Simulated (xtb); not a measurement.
# GFN-FF run of C2H3BrCuN (SMILES CC#[N+][Cu-][Br])

Aim: the energy change on altering one bond length of C2H3BrCuN at GFN-FF, from 2 runs. 

The calculation is run with xtb 6.7.1.

18 further runs of the same task are left out: 18 set aside as unsound or not needed.

**1. The molecule**

C2H3BrCuN has 8 atoms, charge 0, and is taken as a singlet. As SMILES, `CC#[N+][Cu-][Br]`. Geometry: a GFN2-xTB relaxation, a rough one for these elements and not checked as a minimum.

Bond lengths: C1–C2 1.424 Å, C2–N3 1.154 Å, N3–Cu4 1.752 Å, Cu4–Br5 2.181 Å, C1–H6 1.091 Å, C1–H7 1.091 Å, C1–H8 1.090 Å. Angles: C1–C2–N3 179.3°, C2–N3–Cu4 174.3°, N3–Cu4–Br5 179.0°, C2–C1–H6 109.8°, C2–C1–H7 109.7°, C2–C1–H8 109.6°, H6–C1–H7 109.3°, H6–C1–H8 109.3°, H7–C1–H8 109.2°.

**2. Energy and gradient at GFN-FF**

File xtb.inp:

```
$chrg 0
$spin 0
$end
```

File input.xyz:

```xyz
8

C     -0.50297000    -1.58930000     0.40467000
C     -0.06549000    -0.26578000     0.11554000
N      0.29488000     0.80800000    -0.10562000
Cu     0.77036000     2.42055000    -0.60000000
Br     1.35045000     4.41977000    -1.25089000
H     -1.08045000    -1.59276000     1.32971000
H      0.36097000    -2.24517000     0.51728000
H     -1.12775000    -1.95531000    -0.41069000
```

Command:

```console
$ xtb input.xyz --gfnff --grad -I xtb.inp > run.log
```

Output, shortened:

```text
* xtb version 6.7.1
[...]
         ::                     SUMMARY                     ::
         :::::::::::::::::::::::::::::::::::::::::::::::::::::
         :: total energy              -1.270576181587 Eh    ::
         :: gradient norm              0.093143385557 Eh/a0 ::
         ::.................................................::
         :: bond energy               -1.315161429582 Eh    ::
         :: angle energy               0.000744005939 Eh    ::
         :: torsion energy             0.000000000000 Eh    ::
         :: repulsion energy           0.071469366391 Eh    ::
         :: electrostat energy        -0.025311680435 Eh    ::
         :: dispersion energy         -0.003417884059 Eh    ::
         :: HB energy                  0.000000000000 Eh    ::
         :: XB energy                  0.000000000000 Eh    ::
         :: bonded atm energy          0.001101440159 Eh    ::
         :: external energy            0.000000000000 Eh    ::
         :: add. restraining           0.000000000000 Eh    ::
         :: total charge              -0.000000000000 e     ::
[...]
molecular dipole:
                 x           y           z       tot (Debye)
 q only:       -0.270      -0.816       0.181       2.232
           -------------------------------------------------
          | TOTAL ENERGY               -1.270576181587 Eh   |
          | GRADIENT NORM               0.093143385557 Eh/α |
           -------------------------------------------------
########################################################################
[WARNING] Runtime exception occurred
-1- gfnff_setup: Could not read topology file.
########################################################################
[...]
```

Standard error:

```text
normal termination of xtb
```

Run time: 0.021 s. Hardware: 1 thread of Intel Xeon Platinum 8488C (Sapphire Rapids), shared host.

**3. The distorted shape at the same level**

File mol.xyz:

```xyz
8
start
C     -0.611069    -1.911400     0.471011
C     -0.173589    -0.587880     0.181881
N      0.294880     0.808000    -0.105620
Cu     0.770360     2.420550    -0.600000
Br     1.350450     4.419770    -1.250890
H     -1.188549    -1.914860     1.396051
H      0.252871    -2.567270     0.583621
H     -1.235849    -2.277410    -0.344349
```

Command:

```console
$ xtb --grad --gfnff -- mol.xyz > xtb.out
```

Output, shortened:

```text
* xtb version 6.7.1
[...]
         ::                     SUMMARY                     ::
         :::::::::::::::::::::::::::::::::::::::::::::::::::::
         :: total energy              -1.147940386033 Eh    ::
         :: gradient norm              0.467027780125 Eh/a0 ::
         ::.................................................::
         :: bond energy               -1.162419717013 Eh    ::
         :: angle energy               0.000509389142 Eh    ::
         :: torsion energy             0.000000000000 Eh    ::
         :: repulsion energy           0.040197094813 Eh    ::
         :: electrostat energy        -0.023500998392 Eh    ::
         :: dispersion energy         -0.003232141430 Eh    ::
         :: HB energy                  0.000000000000 Eh    ::
         :: XB energy                  0.000000000000 Eh    ::
         :: bonded atm energy          0.000505986846 Eh    ::
         :: external energy            0.000000000000 Eh    ::
         :: add. restraining           0.000000000000 Eh    ::
         :: total charge               0.000000000000 e     ::
[...]
molecular dipole:
                 x           y           z       tot (Debye)
 q only:       -0.278      -0.840       0.185       2.298
           -------------------------------------------------
          | TOTAL ENERGY               -1.147940386033 Eh   |
          | GRADIENT NORM               0.467027780125 Eh/α |
           -------------------------------------------------
########################################################################
[WARNING] Runtime exception occurred
-1- gfnff_setup: Could not read topology file.
########################################################################
[...]
```

Standard error:

```text
normal termination of xtb
```

Wall time 0.021 s (1 thread of Intel Xeon Platinum 8488C (Sapphire Rapids), shared host).

**4. Outcome**

Level: GFN-FF.

| quantity | value |
| --- | --- |
| first shape: steric energy (arbitrary zero) | -1.27058 Eh |
| first shape: dipole moment (from atomic charges) | 2.23 D |
| first shape: dispersion energy | -8.97 kJ/mol |
| first shape: largest force on an atom | 3.908 eV/Å |
| distorted shape: steric energy (arbitrary zero) | -1.14794 Eh |
| distorted shape: dipole moment (from atomic charges) | 2.30 D |
| distorted shape: dispersion energy | -8.49 kJ/mol |
| distorted shape: largest force on an atom | 17.931 eV/Å |
| energy change with the C2–N3 bond stretched from 1.154 to 1.500 Å | 3.337 eV |

In words: With the C2–N3 bond stretched from 1.154 to 1.500 Å the energy rises by 3.34 eV (77 kcal/mol). The first shape isn't relaxed at this level, so the change isn't measured from a minimum. The largest force (first shape) is 3.91 eV/Å: the shape isn't a stationary point for this species at this level.
